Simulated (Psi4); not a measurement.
**PBE/6-31G (sweep point 3) run of C2H2Zn (SMILES C#[C][ZnH])**

Aim: the vertical electron affinity of C2H2Zn at PBE/6-31G (sweep point 3), from 2 runs. Input form: a Python script.

Program for the calculation: Psi4 1.11.

4 further runs of the same task are left out: 4 that didn't finish.

## Step 1: Starting point

C2H2Zn has 5 atoms, charge 0, and is taken as a singlet. SMILES: `C#[C][ZnH]`. The shape comes from GFN2-xTB, which is rough for such elements, and wasn't checked as a minimum.

Bond lengths: C1–C2 1.204 Å, C2–Zn3 1.920 Å, C1–H4 1.055 Å, Zn3–H5 1.494 Å. Angles: C1–C2–Zn3 176.8°, C2–C1–H4 178.7°, C2–Zn3–H5 176.2°.

## Step 2: The energy at PBE/6-31G (sweep point 3)

c2h2zn.py

```python
import psi4

psi4.set_memory('1600 MB')
psi4.set_num_threads(1)
psi4.set_output_file('c2h2zn.out', False)

m = psi4.geometry("""
C     -1.285040     0.639040     0.651830
C     -0.307100     0.108910     0.192130
Zn     1.261650    -0.653890    -0.609970
H     -2.143850     1.085920     1.071110
H      2.474320    -1.179980    -1.305100
symmetry c1
""")

options = {'puream': True, 'scf_type': 'pk', 'dft_radial_points': 99, 'dft_spherical_points': 590}
psi4.set_options(options)

result = psi4.energy('pbe/6-31G', molecule=m)
print(f'pbe/6-31G energy: {result:.10f} Eh')
for k, v in sorted(psi4.core.scalar_variables().items()):
    print(f'{k:45s} {v:18.10f}')
```

Launch:

```bash
python c2h2zn.py
```

c2h2zn.out (excerpt; [...] marks lines left out):

```text
[...]
  Running in c1 symmetry.
[...]
  Nuclear repulsion =  116.502717968880361
[...]
  Multiplicity = 1
[...]
  Nalpha       = 22
  Nbeta        = 22
[...]
    Number of basis functions: 49
[...]
   @RKS iter   1: -1853.75098454247313   -8.20261e-01   6.07671e-02 ADIIS/DIIS
[...]
   @RKS iter  11: -1855.99098536676570   -3.56792e-08   7.48338e-07 DIIS
[...]
    Orbital Energies [Eh]
    ---------------------
    Doubly Occupied:
       1A   -345.709809     2A    -41.684589     3A    -36.758796
       4A    -36.756709     5A    -36.756700     6A     -9.882098
       7A     -9.875475     8A     -4.610532     9A     -3.044251
      10A     -3.042201    11A     -3.042182    12A     -0.662855
      13A     -0.480725    14A     -0.428825    15A     -0.381527
      16A     -0.381310    17A     -0.376074    18A     -0.376073
      19A     -0.319852    20A     -0.280023    21A     -0.240162
      22A     -0.240148
[...]
  @RKS Final Energy: -1855.99098536676570
   => Energetics <=
    Nuclear Repulsion Energy =            116.5027179688803614
    One-Electron Energy =               -2816.5537523940065512
    Two-Electron Energy =                 926.3377230773705833
    DFT Exchange-Correlation Energy =     -82.2776740190102203
    Empirical Dispersion Energy =           0.0000000000000000
    VV10 Nonlocal Energy =                  0.0000000000000000
    Total Energy =                      -1855.9909853667656989
[...]
 Multipole Moments:
 ------------------------------------------------------------------------------------
     Multipole            Electronic (a.u.)      Nuclear  (a.u.)        Total (a.u.)
 ------------------------------------------------------------------------------------
 L = 1.  Multiply by 2.5417464519 to convert [e a0] to [Debye]
 Dipole X            :          3.0903662           -3.1097969           -0.0194307
 Dipole Y            :         -1.6735617            1.6667957           -0.0067660
 Dipole Z            :         -1.4138370            1.4505815            0.0367445
 Magnitude           :                                                    0.0421128
[...]
```

On the terminal:

```text
pbe/6-31G energy: -1855.9909853668 Eh
CURRENT ENERGY                                  -1855.9909853668
CURRENT REFERENCE ENERGY                        -1855.9909853668
DD SOLVATION ENERGY                                 0.0000000000
DFT FUNCTIONAL TOTAL ENERGY                     -1855.9909853668
DFT TOTAL ENERGY                                -1855.9909853668
DFT VV10 ENERGY                                     0.0000000000
DFT XC ENERGY                                     -82.2776740190
GRID ELECTRONS ALPHA                               21.9999999893
GRID ELECTRONS BETA                                21.9999999893
GRID ELECTRONS TOTAL                               43.9999999787
NUCLEAR REPULSION ENERGY                          116.5027179689
ONE-ELECTRON ENERGY                             -2816.5537523940
PCM POLARIZATION ENERGY                             0.0000000000
PE ENERGY                                           0.0000000000
SCF ITERATION ENERGY                            -1855.9909853668
SCF ITERATIONS                                     11.0000000000
SCF TOTAL ENERGY                                -1855.9909853668
TWO-ELECTRON ENERGY                               926.3377230774
XC GRID RADIAL POINTS                              99.0000000000
XC GRID SPHERICAL POINTS                          590.0000000000
XC GRID TOTAL POINTS                           280083.0000000000
```

Wall time 6.3 s (1 thread of Intel Xeon Platinum 8488C (Sapphire Rapids), shared host); peak memory 0.54 GiB.

## Step 3: The doublet anion, same level

calc.py

```python
import psi4

psi4.set_memory('1600 MB')
psi4.set_num_threads(1)
psi4.core.set_output_file('output.dat', False)

molecule = psi4.geometry("""
-1 2
C     -1.285040     0.639040     0.651830
C     -0.307100     0.108910     0.192130
Zn     1.261650    -0.653890    -0.609970
H     -2.143850     1.085920     1.071110
H      2.474320    -1.179980    -1.305100
symmetry c1
""")

options = {'basis': '6-31G', 'reference': 'uks', 'puream': True, 'scf_type': 'pk', 'dft_radial_points': 99, 'dft_spherical_points': 590, 'maxiter': 150}
psi4.set_options(options)

result = psi4.energy('pbe')
print('E =', round(result, 9))
```

Launch:

```bash
python calc.py
```

output.dat (excerpt; [...] marks lines left out):

```text
[...]
  Running in c1 symmetry.
[...]
  Nuclear repulsion =  116.502717968880361
[...]
  Multiplicity = 2
[...]
  Nalpha       = 23
  Nbeta        = 22
[...]
    Number of basis functions: 49
[...]
   @UKS iter   1: -1853.46584257842551   -5.35119e-01   6.16617e-02 DIIS/ADIIS
[...]
   @UKS iter  13: -1855.96191386901637   -2.69715e-08   4.67097e-07 DIIS
[...]
   @S^2 Observed:                7.523792648E-01
[...]
    Orbital Energies [Eh]
    ---------------------
    Alpha Occupied:
       1A   -345.492715     2A    -41.467886     3A    -36.543069
       4A    -36.540242     5A    -36.538850     6A     -9.693950
       7A     -9.688204     8A     -4.393211     9A     -2.829510
      10A     -2.825939    11A     -2.820880    12A     -0.478407
      13A     -0.305607    14A     -0.222954    15A     -0.167592
      16A     -0.163711    17A     -0.156376    18A     -0.156353
      19A     -0.117210    20A     -0.084630    21A     -0.058498
      22A     -0.056935    23A      0.110415
    Alpha Virtual:
      24A      0.121008    25A      0.178141    26A      0.222485
[...]
  @UKS Final Energy: -1855.96191386901637
   => Energetics <=
    Nuclear Repulsion Energy =            116.5027179688803614
    One-Electron Energy =               -2825.5736463874163746
    Two-Electron Energy =                 935.5565394057541653
    DFT Exchange-Correlation Energy =     -82.4475248562346792
    Empirical Dispersion Energy =           0.0000000000000000
    VV10 Nonlocal Energy =                  0.0000000000000000
    Total Energy =                      -1855.9619138690163709
[...]
 Multipole Moments:
 ------------------------------------------------------------------------------------
     Multipole            Electronic (a.u.)      Nuclear  (a.u.)        Total (a.u.)
 ------------------------------------------------------------------------------------
 L = 1.  Multiply by 2.5417464519 to convert [e a0] to [Debye]
 Dipole X            :          2.6588752           -3.1097969           -0.4509216
 Dipole Y            :         -1.3736631            1.6667957            0.2931326
 Dipole Z            :         -1.3203896            1.4505815            0.1301919
 Magnitude           :                                                    0.5533597
[...]
```

Standard output:

```text
E = -1855.961913869
```

Run time: 9 s. Hardware: 1 thread of Intel Xeon Platinum 8488C (Sapphire Rapids), shared host; peak memory 0.54 GiB.

## Step 4: Summary of results

Level: PBE/6-31G (sweep point 3).

```
                                         quantity           value
                     singlet C2H2Zn: total energy  -1855.99099 Eh
                    singlet C2H2Zn: dipole moment          0.11 D
                      singlet C2H2Zn: HOMO energy        -6.53 eV
                      singlet C2H2Zn: LUMO energy        -1.39 eV
                    singlet C2H2Zn: HOMO–LUMO gap         5.15 eV
                      doublet anion: total energy  -1855.96191 Eh
doublet anion: HOMO energy (highest over α and β)         3.00 eV
 doublet anion: LUMO energy (lowest over α and β)         3.29 eV
                              doublet anion: ⟨S²⟩           0.752
vertical electron affinity (to the doublet anion)       -0.791 eV
```

In words: The anion lies 0.79 eV (76.3 kJ/mol) above the neutral: the electron isn't bound at this level, and such a value depends on the basis. Without diffuse functions anions come out too high. The HOMO (doublet anion) lies at positive energy, 3.00 eV, as semi-local functionals often give for anions; only total energies tell whether the electron is bound.
